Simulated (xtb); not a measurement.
# GFN2-xTB run of C2H7BO (SMILES BC(C)O)

Aim: a geometry optimisation of C2H7BO. 

The results are computed with xtb 6.7.1.

1 further run of the same task is left out (set aside as unsound or not needed).

### Step 1. The structure to begin with

C2H7BO: 11 atoms, total charge 0, spin state singlet. As SMILES, `BC(C)O`. All atoms were displaced at random from a relaxed shape. The run starts from this shape.

Bond lengths: B1–C2 1.747 Å, C2–C3 1.320 Å, C2–O4 1.505 Å, B1–H5 1.022 Å, B1–H6 1.371 Å, C2–H7 1.119 Å, C3–H8 1.239 Å, C3–H9 1.045 Å, C3–H10 0.867 Å, O4–H11 1.003 Å. Some angles: B1–C2–C3 129.0°, B1–C2–O4 94.5°, C3–C2–O4 114.9°, B1–C2–H7 96.7°, C3–C2–H7 117.4°, O4–C2–H7 98.3°, C2–B1–H5 147.2°, C2–B1–H6 99.2°, C2–C3–H8 104.9°, C2–C3–H9 104.8°.

### Step 2. A geometry optimisation at GFN2-xTB

File xcontrol:

```
$chrg 0
$spin 0
$end
```

File start.xyz:

```xyz
11
start
B     -1.12042     1.18468    -0.53456
C      0.17475     0.03849    -0.28801
C      0.68239    -0.41001     0.84529
O     -0.43302    -1.01831    -1.17127
H     -2.05920     1.35436    -0.90122
H     -0.74600     2.13749     0.37774
H      0.88467     0.48133    -1.03176
H     -0.25458    -0.99695     1.40442
H      0.85984     0.44742     1.41539
H      1.31024    -0.99718     0.73098
H      0.33616    -1.63938    -1.33998
```

The run is started by

```sh
xtb start.xyz --input xcontrol --gfn 2 -o loose > run.log 2> xtb.err
```

Standard output:

```text
* xtb version 6.7.1
   ID    Z sym.   atoms
    1    5 B      1
    2    6 C      2, 3
    3    8 O      4
    4    1 H      5-11

           -------------------------------------------------
          |                Calculation Setup                |
           -------------------------------------------------

          program call               : xtb start.xyz --input xcontrol --gfn 2 -o loose
          coordinate file            : start.xyz
          omp threads                :                     1

           -------------------------------------------------
          |                 G F N 2 - x T B                 |
           -------------------------------------------------

      * Hamiltonian:
        H0-scaling (s, p, d)           1.850000    2.230000    2.230000
        zeta-weighting                 0.500000
      * Dispersion:
        s8                             2.700000
        a1                             0.520000
        a2                             5.000000
        s9                             5.000000
      * Repulsion:
        kExp                           1.500000    1.000000
        rExp                           1.000000
      * Coulomb:
        alpha                          2.000000
        third order                    shell-resolved
        anisotropic                    true
        a3                             3.000000
        a5                             4.000000
        cn-shift                       1.200000
        cn-exp                         4.000000
        max-rad                        5.000000

          ...................................................
          :                      SETUP                      :
          :.................................................:
          :  # basis functions                  23          :
          :  # atomic orbitals                  23          :
          :  # shells                           15          :
          :  # electrons                        24          :
          :  max. iterations                   250          :
          :  Hamiltonian                  GFN2-xTB          :
          :  restarted?                      false          :
          :  GBSA solvation                  false          :
          :  PC potential                    false          :
          :  electronic temp.          300.0000000     K    :
          :  accuracy                    1.0000000          :
          :  -> integral cutoff          0.2500000E+02      :
          :  -> integral neglect         0.1000000E-07      :
          :  -> SCF convergence          0.1000000E-05 Eh   :
          :  -> wf. convergence          0.1000000E-03 e    :
          :  Broyden damping             0.4000000          :
          :  net charge                          0          :
          :  unpaired electrons                  0          :
          ...................................................

 iter      E             dE          RMSdq      gap      omega  full diag
   1    -13.0577526 -0.130578E+02  0.777E+00    4.34       0.0  T
   2    -13.1854487 -0.127696E+00  0.538E+00    1.96       1.0  T
   3    -13.1804569  0.499188E-02  0.251E+00    3.62       1.0  T
[... 8 lines of this table left out ...]
  12    -13.2086155 -0.245501E-09  0.184E-05    3.07    1637.6  T

   *** convergence criteria satisfied after 12 iterations ***

         #    Occupation            Energy/Eh            Energy/eV
      -------------------------------------------------------------
         1        2.0000           -0.6679280             -18.1752
       ...           ...                  ...                  ...
         6        2.0000           -0.5146339             -14.0039
         7        2.0000           -0.4961094             -13.4998
         8        2.0000           -0.4747820             -12.9195
[... 8 lines of this table left out ...]
        17                          0.0902095               2.4547
       ...                                ...                  ...
        23                          0.8315478              22.6276
      -------------------------------------------------------------
                  HL-Gap            0.1127713 Eh            3.0687 eV
             Fermi-level           -0.3304945 Eh           -8.9932 eV

 SCC (total)                   0 d,  0 h,  0 min,  0.003 sec
 SCC setup                      ...        0 min,  0.000 sec (  2.113%)
 Dispersion                     ...        0 min,  0.000 sec (  1.243%)
 classical contributions        ...        0 min,  0.000 sec (  0.425%)
 integral evaluation            ...        0 min,  0.000 sec ( 15.732%)
 iterations                     ...        0 min,  0.001 sec ( 50.947%)
 molecular gradient             ...        0 min,  0.001 sec ( 27.946%)
 printout                       ...        0 min,  0.000 sec (  1.386%)

[... 3 lines left out ...]
         :: total energy             -12.967379695143 Eh    ::
[... 39 lines left out ...]
          :   energy convergence         0.5000000E-04 Eh   :
          :   grad. convergence          0.4000000E-02 Eh/α :
[... 26 lines left out ...]
 * total energy  :   -12.9673797 Eh     change       -0.4121148E-12 Eh
[... 16 lines left out ...]
 * total energy  :   -13.0914499 Eh     change       -0.1240702E+00 Eh
[... 16 lines left out ...]
 * total energy  :   -13.1151690 Eh     change       -0.2371911E-01 Eh
[... 16 lines left out ...]
 * total energy  :   -13.1177757 Eh     change       -0.2606720E-02 Eh
[... 16 lines left out ...]
 * total energy  :   -13.1169428 Eh     change        0.8329622E-03 Eh
[... 16 lines left out ...]
 * total energy  :   -13.1185772 Eh     change       -0.1634408E-02 Eh
[... 18 lines left out ...]
 * total energy  :   -13.1186438 Eh     change       -0.6659126E-04 Eh
[... 17 lines left out ...]
 * total energy  :   -13.1187006 Eh     change       -0.5684978E-04 Eh
[... 17 lines left out ...]
 * total energy  :   -13.1187327 Eh     change       -0.3205146E-04 Eh
[... 4 lines left out ...]
   *** GEOMETRY OPTIMIZATION CONVERGED AFTER 9 ITERATIONS ***
[... 2 lines left out ...]
 total energy gain   :        -0.1513530 Eh      -94.9754 kcal/mol
[... 15 lines left out ...]
 final structure:
[... 37 lines left out ...]
          |                Final Singlepoint                |
[... 18 lines left out ...]
          :  -> SCF convergence          0.1000000E-05 Eh   :
          :  -> wf. convergence          0.1000000E-03 e    :
[... 10 lines left out ...]
   *** convergence criteria satisfied after 3 iterations ***
[... 16 lines left out ...]
 SCC (total)                   0 d,  0 h,  0 min,  0.002 sec
 SCC setup                      ...        0 min,  0.000 sec (  2.415%)
 Dispersion                     ...        0 min,  0.000 sec (  0.921%)
 classical contributions        ...        0 min,  0.000 sec (  0.406%)
 integral evaluation            ...        0 min,  0.000 sec ( 21.726%)
 iterations                     ...        0 min,  0.000 sec ( 23.326%)
 molecular gradient             ...        0 min,  0.001 sec ( 48.314%)
 printout                       ...        0 min,  0.000 sec (  2.575%)

         :::::::::::::::::::::::::::::::::::::::::::::::::::::
         ::                     SUMMARY                     ::
         :::::::::::::::::::::::::::::::::::::::::::::::::::::
         :: total energy             -13.118732662720 Eh    ::
         :: gradient norm              0.002511125195 Eh/a0 ::
         :: HOMO-LUMO gap              3.782550168567 eV    ::
         ::.................................................::
         :: SCC energy               -13.255278503605 Eh    ::
         :: -> isotropic ES            0.043555427396 Eh    ::
         :: -> anisotropic ES          0.006119986207 Eh    ::
         :: -> anisotropic XC          0.000641089907 Eh    ::
         :: -> dispersion             -0.004454534562 Eh    ::
         :: repulsion energy           0.136545840885 Eh    ::
         :: add. restraining           0.000000000000 Eh    ::
         :: total charge               0.000000000000 e     ::
         :::::::::::::::::::::::::::::::::::::::::::::::::::::

           -------------------------------------------------
          |                Property Printout                |
           -------------------------------------------------

    * Orbital Energies and Occupations

         #    Occupation            Energy/Eh            Energy/eV
      -------------------------------------------------------------
         1        2.0000           -0.6755913             -18.3838
         2        2.0000           -0.6159003             -16.7595
         3        2.0000           -0.5875625             -15.9884
[... 19 lines of this table left out ...]
        23                          0.4093925              11.1401
      -------------------------------------------------------------
                  HL-Gap            0.1390062 Eh            3.7826 eV
             Fermi-level           -0.3312253 Eh           -9.0131 eV

     #   Z          covCN         q      C6AA      α(0)
     1   5 B        2.780     0.242    17.712     7.037
     2   6 C        3.643     0.044    20.167     6.456
     3   6 C        3.749    -0.114    22.738     6.801
[... 7 lines of this table left out ...]
    11   1 H        0.805     0.278     0.790     1.396

 Mol. C6AA /au·bohr⁶  :        875.053109
 Mol. C8AA /au·bohr⁸  :      18771.494757
 Mol. α(0) /au        :         44.645844

Wiberg/Mayer (AO) data.
largest (>0.10) Wiberg bond orders for each atom

 ---------------------------------------------------------------------------
     #   Z sym  total        # sym  WBO       # sym  WBO       # sym  WBO
 ---------------------------------------------------------------------------
     1   5 B    3.112 --     2 C    1.033     5 H    0.987     6 H    0.982
     2   6 C    3.924 --     1 B    1.033     3 C    0.983     4 O    0.982
                             7 H    0.921
     3   6 C    3.996 --     8 H    0.988     9 H    0.987    10 H    0.985
                             2 C    0.983
     4   8 O    1.951 --     2 C    0.982    11 H    0.906
     5   1 H    0.996 --     1 B    0.987
     6   1 H    0.993 --     1 B    0.982
[... 4 lines of this table left out ...]
    11   1 H    0.923 --     4 O    0.906
 ---------------------------------------------------------------------------

Topologies differ in total number of bonds
Writing topology from bond orders to xtbtopo.mol

molecular dipole:
                 x           y           z       tot (Debye)
 q only:        0.463       0.086       0.278
   full:        0.818      -0.060       0.332       2.249
molecular quadrupole (traceless):
                xx          xy          yy          xz          yz          zz
 q only:       -0.348      -1.770       1.324      -1.903      -0.542      -0.976
  q+dip:        0.068      -2.204       1.480      -2.880      -0.250      -1.548
   full:       -0.518      -1.802       1.436      -3.652      -0.993      -0.918

           -------------------------------------------------
          |                Geometry Summary                 |
           -------------------------------------------------

      molecular mass/u    :       57.8874900
   center of mass at/Å    :       -0.1772312      -0.0995168      -0.3137710
  moments of inertia/u·Å² :        0.5757792E+02   0.6069087E+02   0.1068927E+03
rotational constants/cm⁻¹ :        0.2927794E+00   0.2777622E+00   0.1577061E+00

 * 9 selected distances

     #   Z          #   Z                                           value/Å
     1   5 B        2   6 C                                       1.5791959 (max)
     2   6 C        4   8 O                                       1.4229790
     1   5 B        5   1 H                                       1.1657364
     1   5 B        6   1 H                                       1.1665029
     2   6 C        7   1 H                                       1.1105033
     3   6 C        8   1 H                                       1.0882118
     3   6 C        9   1 H                                       1.0864586
     3   6 C       10   1 H                                       1.0905913
     4   8 O       11   1 H                                       0.9661090 (min)

 * 5 distinct bonds (by element types)

   Z      Z             #   av. dist./Å        max./Å        min./Å
   1 H    5 B           2     1.1661196     1.1665029     1.1657364
   1 H    6 C           4     1.0939412     1.1105033     1.0864586
   5 B    6 C           1     1.5791959     1.5791959     1.5791959
   1 H    8 O           1     0.9661090     0.9661090     0.9661090
   6 C    8 O           1     1.4229790     1.4229790     1.4229790

optimized geometry written to: xtbopt.xyz

           -------------------------------------------------
          | TOTAL ENERGY              -13.118732662720 Eh   |
          | GRADIENT NORM               0.002511125195 Eh/α |
          | HOMO-LUMO GAP               3.782550168567 eV   |
           -------------------------------------------------

------------------------------------------------------------------------
------------------------------------------------------------------------
 total:
 * wall-time:     0 d,  0 h,  0 min,  0.029 sec
 *  cpu-time:     0 d,  0 h,  0 min,  0.029 sec
 * ratio c/w:     1.000 speedup
 SCF:
 * wall-time:     0 d,  0 h,  0 min,  0.003 sec
 *  cpu-time:     0 d,  0 h,  0 min,  0.003 sec
 * ratio c/w:     1.000 speedup
 ANC optimizer:
 * wall-time:     0 d,  0 h,  0 min,  0.021 sec
 *  cpu-time:     0 d,  0 h,  0 min,  0.021 sec
 * ratio c/w:     1.000 speedup
```

Standard error:

```text
normal termination of xtb
```

It also wrote xtbopt.xyz:

```text
11
 energy: -13.118732662720 gnorm: 0.002511125195 xtb: 6.7.1
B           -1.03233276923355        1.24802033261018       -0.35347652927137
C            0.03350596280196        0.08869092474124       -0.47096049742911
C            0.58219022080354       -0.40562434174912        0.88047161536497
O           -0.43663048434196       -1.00688213569838       -1.24785192274282
H           -2.01548644212937        1.21714089713528       -0.97909327752263
H           -0.78168132810481        2.15076118315486        0.34147780516927
H            0.88828357268209        0.55259224008740       -1.00702770757130
H           -0.20587743905892       -0.91696949942368        1.42972574461902
H            0.93602431944548        0.43254956942353        1.47432176001426
H            1.40947228681849       -1.10095180727534        0.73379752783200
H            0.25736210031706       -1.67738736300592       -1.29436451846231
```

It took 0.05 s on 1 thread of Intel Xeon 6975P-C (Granite Rapids), shared host.

The path in brief:

| step | energy from the first frame kept (eV) |
| --- | --- |
| 0 | 0.0000 |
| 1 | -3.3761 |
| 2 | -4.0216 |
| 3 | -4.0925 |
| 4 | -4.0698 |
| 5 | -4.1143 |
| 6 | -4.1161 |
| 7 | -4.1177 |
| 8 | -4.1185 |

After the run. Bond lengths: B1–C2 1.579 Å, C2–C3 1.540 Å, C2–O4 1.423 Å, B1–H5 1.166 Å, B1–H6 1.167 Å, C2–H7 1.111 Å, C3–H8 1.088 Å, C3–H9 1.086 Å, C3–H10 1.091 Å, O4–H11 0.966 Å. Some angles: B1–C2–C3 114.3°, B1–C2–O4 112.5°, C3–C2–O4 110.5°, B1–C2–H7 104.4°, C3–C2–H7 106.5°, O4–C2–H7 108.2°, C2–B1–H5 120.7°, C2–B1–H6 117.9°, C2–C3–H8 109.6°, C2–C3–H9 110.4°.

### Step 3. Summary of results

Level: GFN2-xTB.

```
                      quantity          value
       total energy at the end   -13.11873 Eh
                 dipole moment         2.25 D
                   HOMO energy      -10.90 eV
                   LUMO energy       -7.12 eV
                 HOMO–LUMO gap        3.78 eV
             dispersion energy  -11.70 kJ/mol
mean polarisability (D4 model)     44.6 bohr³
```

In words: At the final geometry: Bond lengths: B1–C2 1.579 Å, C2–C3 1.540 Å, C2–O4 1.423 Å, B1–H5 1.166 Å, B1–H6 1.167 Å, C2–H7 1.111 Å, C3–H8 1.088 Å, C3–H9 1.086 Å, C3–H10 1.091 Å, O4–H11 0.966 Å. Some angles: B1–C2–C3 114.3°, B1–C2–O4 112.5°, C3–C2–O4 110.5°, B1–C2–H7 104.4°, C3–C2–H7 106.5°, O4–C2–H7 108.2°, C2–B1–H5 120.7°, C2–B1–H6 117.9°, C2–C3–H8 109.6°, C2–C3–H9 110.4°. The optimisation took 9 steps and changed the energy by -4.119 eV.
